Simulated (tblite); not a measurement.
# C2H7BSe (SMILES BC[Se]C), step by step

Wanted: energy and gradient (IPEA1-xTB), then energy and gradient (IPEA1-xTB), then energy and forces, then energy and forces, then energy and gradient of C2H7BSe. The setting varied is the accuracy. Input form: a Python script.

The results are computed with tblite 0.8.0.

5 further runs of the same task are left out: 1 that didn't finish, 4 set aside as unsound or not needed.

## Step 1: The structure to begin with

The species is C2H7BSe (11 atoms), meant as a singlet with charge 0. SMILES: `BC[Se]C`. Geometry: a rough force-field guess. This is one conformer, not always the lowest.

Bond lengths: B1–C2 1.542 Å, C2–Se3 1.928 Å, Se3–C4 1.905 Å, B1–H5 1.217 Å, B1–H6 1.225 Å, C2–H7 1.113 Å, C2–H8 1.069 Å, C4–H9 1.033 Å, C4–H10 1.174 Å, C4–H11 1.114 Å. Some angles: B1–C2–Se3 108.3°, C2–Se3–C4 96.9°, B1–C2–H7 108.9°, B1–C2–H8 111.0°, Se3–C2–H7 107.9°, Se3–C2–H8 109.3°, C2–B1–H5 122.0°, C2–B1–H6 122.1°, Se3–C4–H9 112.0°, Se3–C4–H10 106.4°.

## Step 2: Energy and gradient at IPEA1-xTB (accuracy 3) (run 4)

File job.py:

```python
"""IPEA1-xTB energy and gradient"""
import json
import numpy as np
from tblite.interface import Calculator
from tblite.interface import symbols_to_numbers

geometry = """
B     -0.436100     1.563500     0.558100
C     -0.408300     0.114300     1.085000
Se     1.263400    -0.689400     0.559400
C      0.732600    -1.187200    -1.201500
H     -0.456500     1.817300    -0.632300
H     -0.591300     2.523600     1.303500
H     -0.443700     0.134600     2.197300
H     -1.216700    -0.456300     0.680900
H      1.479000    -1.696600    -1.701600
H     -0.203800    -1.885800    -1.081500
H      0.346800    -0.295100    -1.746600
"""
lines = [l.split() for l in geometry.strip().splitlines()]
symbols = [l[0] for l in lines]
numbers = np.array(symbols_to_numbers(symbols))
positions = np.array([l[1:4] for l in lines], float) / 0.5291772

tb = Calculator("IPEA1-xTB", numbers, positions, charge=0, uhf=0)
tb.set("accuracy", 3)
wfn = tb.singlepoint()

print(f"E(total): {wfn.get('energy') * 27.211386:.8f} eV")
eps = np.atleast_2d(wfn.get("orbital-energies")) * 27.211386
occ = np.atleast_2d(wfn.get("orbital-occupations"))
filled = occ.sum(axis=0) if eps.shape[0] == 1 else occ[0]
homo = np.nonzero(filled > 0.5)[0].max()
print("  MO   occupation   energy/eV")
for i in range(max(0, homo - 4), min(eps.shape[1], homo + 5)):
    print(f"{i + 1:4d} {filled[i]:10.4f} {eps[0, i]:12.4f}")
mu = wfn.get("dipole") * 2.541746
print(f"dipole: {np.linalg.norm(mu):.4f} D, components " + " ".join(f"{c:.4f}" for c in mu))
q = wfn.get("charges")
g = wfn.get("gradient")
print("atom     charge      dE/dx        dE/dy        dE/dz   (Eh/bohr)")
for i, s in enumerate(symbols):
    print(f"{s:<2}{i + 1:<3} {q[i]:9.4f} {g[i, 0]:12.7f} {g[i, 1]:12.7f} {g[i, 2]:12.7f}")
print(f"gradient norm {np.linalg.norm(g):.6f} Eh/bohr")
out = {k: np.asarray(wfn.get(k)).tolist() for k in ("energy", "gradient", "charges", "dipole", "orbital-energies", "orbital-occupations")}
out.update(symbols=symbols, positions=(positions * 0.529177210903).tolist())
json.dump(out, open("results.json", "w"))
```

Started as:

```
$ python job.py
```

Log:

```text
------------------------------------------------------------
  cycle        total energy    energy error   density error
------------------------------------------------------------
      1     -13.80538192248  -1.3997729E+01   4.4734387E-01
      2     -13.82006505060  -1.4683128E-02   2.5834348E-01
      3     -13.78766139578   3.2403655E-02   1.0643892E-01
      4     -13.82618785635  -3.8526461E-02   1.5028229E-02
      5     -13.82703551291  -8.4765656E-04   2.4766019E-03
      6     -13.82704840120  -1.2888291E-05   8.0912079E-04
      7     -13.82704910859  -7.0738656E-07   3.2403897E-04
      8     -13.82704936366  -2.5506959E-07   1.5457119E-04
      9     -13.82704938877  -2.5110024E-08   2.8198338E-05
------------------------------------------------------------

 total:                                   0.005 sec
E(total): -376.25317816 eV
  MO   occupation   energy/eV
   8     2.0000     -14.3490
   9     2.0000     -13.9055
  10     2.0000     -13.2366
  11     2.0000     -13.1277
  12     2.0000     -11.0581
  13     0.0000      -7.4322
  14     0.0000      -5.8936
  15     0.0000      -5.5543
  16     0.0000      -4.6386
dipole: 2.1809 D, components -0.7098 -1.9219 -0.7473
atom     charge      dE/dx        dE/dy        dE/dz   (Eh/bohr)
B 1     -0.0546    0.0046372   -0.0342424    0.0173687
C 2     -0.0497    0.0110886   -0.0258319   -0.0375219
Se3      0.0270   -0.0263310   -0.0054873   -0.0141670
C 4     -0.0450    0.1082148   -0.0008940   -0.0031614
H 5     -0.0400   -0.0033418    0.0076154   -0.0171267
H 6     -0.0362   -0.0089181    0.0183195    0.0103644
H 7      0.0411   -0.0001441    0.0140653    0.0163878
H 8      0.0598    0.0120806    0.0178817    0.0036377
H 9      0.0442   -0.0365964    0.0194866    0.0222250
H 10     0.0220   -0.0456468   -0.0291932    0.0089093
H 11     0.0314   -0.0150428    0.0182804   -0.0069159
gradient norm 0.154939 Eh/bohr
```

It took 0.14 s on 1 thread of Arm Neoverse V1, shared host.

## Step 3: Energy and forces at IPEA1-xTB (run 5)

File script.py:

```python
# IPEA1-xTB energy and gradient
import json
import numpy as np
from tblite.interface import Calculator

symbols = ["B", "C", "Se", "C", "H", "H", "H", "H", "H", "H", "H"]
numbers = np.array([5, 6, 34, 6, 1, 1, 1, 1, 1, 1, 1])
positions = np.array([
    [-0.436100, 1.563500, 0.558100],
    [-0.408300, 0.114300, 1.085000],
    [1.263400, -0.689400, 0.559400],
    [0.732600, -1.187200, -1.201500],
    [-0.456500, 1.817300, -0.632300],
    [-0.591300, 2.523600, 1.303500],
    [-0.443700, 0.134600, 2.197300],
    [-1.216700, -0.456300, 0.680900],
    [1.479000, -1.696600, -1.701600],
    [-0.203800, -1.885800, -1.081500],
    [0.346800, -0.295100, -1.746600],
]) / 0.5291772  # angstrom to bohr

xtb = Calculator("IPEA1-xTB", numbers, positions, charge=0, uhf=0)
xtb.set("accuracy", 1)
wfn = xtb.singlepoint()

print(f"Total energy: {wfn.get('energy') * 627.5095:.8f} kcal/mol")
eps = np.atleast_2d(wfn.get("orbital-energies")) * 27.211386
occ = np.atleast_2d(wfn.get("orbital-occupations"))
filled = occ.sum(axis=0) if eps.shape[0] == 1 else occ[0]
homo = np.nonzero(filled > 0.5)[0].max()
print(f"HOMO {eps[0, homo]:.4f} eV")
if homo + 1 < eps.shape[1]:
    print(f"LUMO {eps[0, homo + 1]:.4f} eV, gap {eps[0, homo + 1] - eps[0, homo]:.4f} eV")
mu = wfn.get("dipole") * 2.541746
print(f"|mu|: {np.linalg.norm(mu):.4f} D, components " + " ".join(f"{c:.4f}" for c in mu))
q = wfn.get("charges")
g = wfn.get("gradient")
print("atom     charge      dE/dx        dE/dy        dE/dz   (Eh/bohr)")
for i, s in enumerate(symbols):
    print(f"{s:<2}{i + 1:<3} {q[i]:9.4f} {g[i, 0]:12.7f} {g[i, 1]:12.7f} {g[i, 2]:12.7f}")
print(f"gradient norm {np.linalg.norm(g):.6f} Eh/bohr")
out = {k: np.asarray(wfn.get(k)).tolist() for k in ("energy", "gradient", "charges", "dipole", "orbital-energies", "orbital-occupations")}
out.update(symbols=symbols, positions=(positions * 0.529177210903).tolist())
json.dump(out, open("results.json", "w"))
```

Started as:

```
$ python script.py
```

Log:

```text
------------------------------------------------------------
  cycle        total energy    energy error   density error
------------------------------------------------------------
      1     -13.80538192248  -1.3997729E+01   4.4734387E-01
      2     -13.82006505060  -1.4683128E-02   2.5834348E-01
      3     -13.78766139578   3.2403655E-02   1.0643892E-01
      4     -13.82618785635  -3.8526461E-02   1.5028229E-02
      5     -13.82703551291  -8.4765656E-04   2.4766019E-03
      6     -13.82704840120  -1.2888291E-05   8.0912079E-04
      7     -13.82704910859  -7.0738656E-07   3.2403897E-04
      8     -13.82704936366  -2.5506959E-07   1.5457119E-04
      9     -13.82704938877  -2.5110024E-08   2.8198338E-05
     10     -13.82704939186  -3.0962255E-09   5.6041599E-06
------------------------------------------------------------

 total:                                   0.006 sec
Total energy: -8676.60485036 kcal/mol
HOMO -11.0581 eV
LUMO -7.4319 eV, gap 3.6261 eV
|mu|: 2.1806 D, components -0.7102 -1.9215 -0.7472
atom     charge      dE/dx        dE/dy        dE/dz   (Eh/bohr)
B 1     -0.0546    0.0046380   -0.0342446    0.0173691
C 2     -0.0495    0.0110878   -0.0258332   -0.0375212
Se3      0.0269   -0.0263320   -0.0054854   -0.0141677
C 4     -0.0450    0.1082146   -0.0008940   -0.0031614
H 5     -0.0400   -0.0033418    0.0076152   -0.0171266
H 6     -0.0362   -0.0089177    0.0183196    0.0103647
H 7      0.0411   -0.0001443    0.0140660    0.0163866
H 8      0.0597    0.0120813    0.0178827    0.0036377
H 9      0.0442   -0.0365965    0.0194867    0.0222252
H 10     0.0220   -0.0456467   -0.0291931    0.0089094
H 11     0.0314   -0.0150427    0.0182802   -0.0069158
gradient norm 0.154940 Eh/bohr
```

Wall time 0.16 s (1 thread of Arm Neoverse V1, shared host).

Runs 6 to 7 aren't shown in full; the table further down has their settings and results.

## Step 4: Energy and gradient at IPEA1-xTB (run 8)

job.py, as its differences from that of step 2:

```diff
@@ -1,2 +1 @@
-"""IPEA1-xTB energy and gradient"""
 import json
@@ -22,9 +21,9 @@
 numbers = np.array(symbols_to_numbers(symbols))
-positions = np.array([l[1:4] for l in lines], float) / 0.5291772
+positions = np.array([l[1:4] for l in lines], float) / 0.52917721
 
-tb = Calculator("IPEA1-xTB", numbers, positions, charge=0, uhf=0)
-tb.set("accuracy", 3)
-wfn = tb.singlepoint()
+calc = Calculator("IPEA1-xTB", numbers, positions, charge=0, uhf=0)
+calc.set("accuracy", 0.01)
+wfn = calc.singlepoint()
 
-print(f"E(total): {wfn.get('energy') * 27.211386:.8f} eV")
+print(f"total energy: {wfn.get('energy'):.8f} Eh")
 eps = np.atleast_2d(wfn.get("orbital-energies")) * 27.211386
@@ -33,7 +32,7 @@
 homo = np.nonzero(filled > 0.5)[0].max()
-print("  MO   occupation   energy/eV")
-for i in range(max(0, homo - 4), min(eps.shape[1], homo + 5)):
-    print(f"{i + 1:4d} {filled[i]:10.4f} {eps[0, i]:12.4f}")
+print(f"HOMO {eps[0, homo]:.4f} eV")
+if homo + 1 < eps.shape[1]:
+    print(f"LUMO {eps[0, homo + 1]:.4f} eV, gap {eps[0, homo + 1] - eps[0, homo]:.4f} eV")
 mu = wfn.get("dipole") * 2.541746
-print(f"dipole: {np.linalg.norm(mu):.4f} D, components " + " ".join(f"{c:.4f}" for c in mu))
+print(f"Dipole moment: {np.linalg.norm(mu):.4f} D, components " + " ".join(f"{c:.4f}" for c in mu))
 q = wfn.get("charges")
```

Started as:

```
$ python job.py
```

Log:

```text
------------------------------------------------------------
  cycle        total energy    energy error   density error
------------------------------------------------------------
      1     -13.80538192324  -1.3997729E+01   4.4734388E-01
      2     -13.82006505087  -1.4683128E-02   2.5834348E-01
      3     -13.78766139970   3.2403651E-02   1.0643892E-01
      4     -13.82618785638  -3.8526457E-02   1.5028227E-02
      5     -13.82703551265  -8.4765626E-04   2.4766018E-03
      6     -13.82704840094  -1.2888289E-05   8.0912076E-04
      7     -13.82704910832  -7.0738623E-07   3.2403901E-04
      8     -13.82704936339  -2.5506972E-07   1.5457119E-04
      9     -13.82704938850  -2.5110024E-08   2.8198337E-05
     10     -13.82704939160  -3.0962273E-09   5.6041596E-06
     11     -13.82704939168  -8.5218943E-11   3.2737560E-07
     12     -13.82704939168  -2.2382096E-13   5.9305264E-08
------------------------------------------------------------

 total:                                   0.006 sec
total energy: -13.82704939 Eh
HOMO -11.0581 eV
LUMO -7.4319 eV, gap 3.6261 eV
Dipole moment: 2.1806 D, components -0.7102 -1.9216 -0.7472
atom     charge      dE/dx        dE/dy        dE/dz   (Eh/bohr)
B 1     -0.0546    0.0046379   -0.0342446    0.0173691
C 2     -0.0496    0.0110879   -0.0258331   -0.0375212
Se3      0.0269   -0.0263319   -0.0054855   -0.0141675
C 4     -0.0450    0.1082146   -0.0008941   -0.0031618
H 5     -0.0400   -0.0033419    0.0076152   -0.0171266
H 6     -0.0362   -0.0089177    0.0183196    0.0103646
H 7      0.0411   -0.0001444    0.0140660    0.0163866
H 8      0.0598    0.0120812    0.0178825    0.0036377
H 9      0.0442   -0.0365966    0.0194868    0.0222253
H 10     0.0220   -0.0456465   -0.0291930    0.0089094
H 11     0.0314   -0.0150427    0.0182801   -0.0069157
gradient norm 0.154940 Eh/bohr
```

Wall time 0.14 s (1 thread of Arm Neoverse V1, shared host).

## Step 5: All runs side by side

```csv
run,level,accuracy,energy (Eh),dipole moment (D),HOMO energy (eV),LUMO energy (eV),wall time
4,IPEA1-xTB (accuracy 3),3,-13.827049,2.18,-11.06,-7.43,0.14 s
5,IPEA1-xTB,1,-13.827049,2.18,-11.06,-7.43,0.16 s
6,IPEA1-xTB,0.3,-13.827049,2.18,-11.06,-7.43,0.14 s
7,IPEA1-xTB,0.1,-13.827049,2.18,-11.06,-7.43,0.14 s
8,IPEA1-xTB,0.01,-13.827049,2.18,-11.06,-7.43,0.14 s
```

Convergence of the total energy of singlet C2H7BSe with the accuracy, against the last point:

```csv
accuracy,from the last (mEh),wall time
3,+0.000,0.14 s
1,-0.000,0.16 s
0.3,+0.000,0.14 s
0.1,-0.000,0.14 s
0.01,+0.000,0.14 s
```

Convergence of the dipole moment of singlet C2H7BSe with the accuracy, against the last point:

```csv
accuracy,from the last (D),wall time
3,+0.0002,0.14 s
1,-0.0000,0.16 s
0.3,-0.0000,0.14 s
0.1,+0.0000,0.14 s
0.01,+0.0000,0.14 s
```

## Step 6: Summary of results

```
                                  quantity         value
            run 8, IPEA1-xTB: total energy  -13.82705 Eh
           run 8, IPEA1-xTB: dipole moment        2.18 D
             run 8, IPEA1-xTB: HOMO energy     -11.06 eV
             run 8, IPEA1-xTB: LUMO energy      -7.43 eV
           run 8, IPEA1-xTB: HOMO–LUMO gap       3.63 eV
run 8, IPEA1-xTB: largest force on an atom    5.567 eV/Å
```

What this shows: The total energy agrees within 0.001 eV over the runs. All runs together took 0.72 s, the longest 0.16 s.
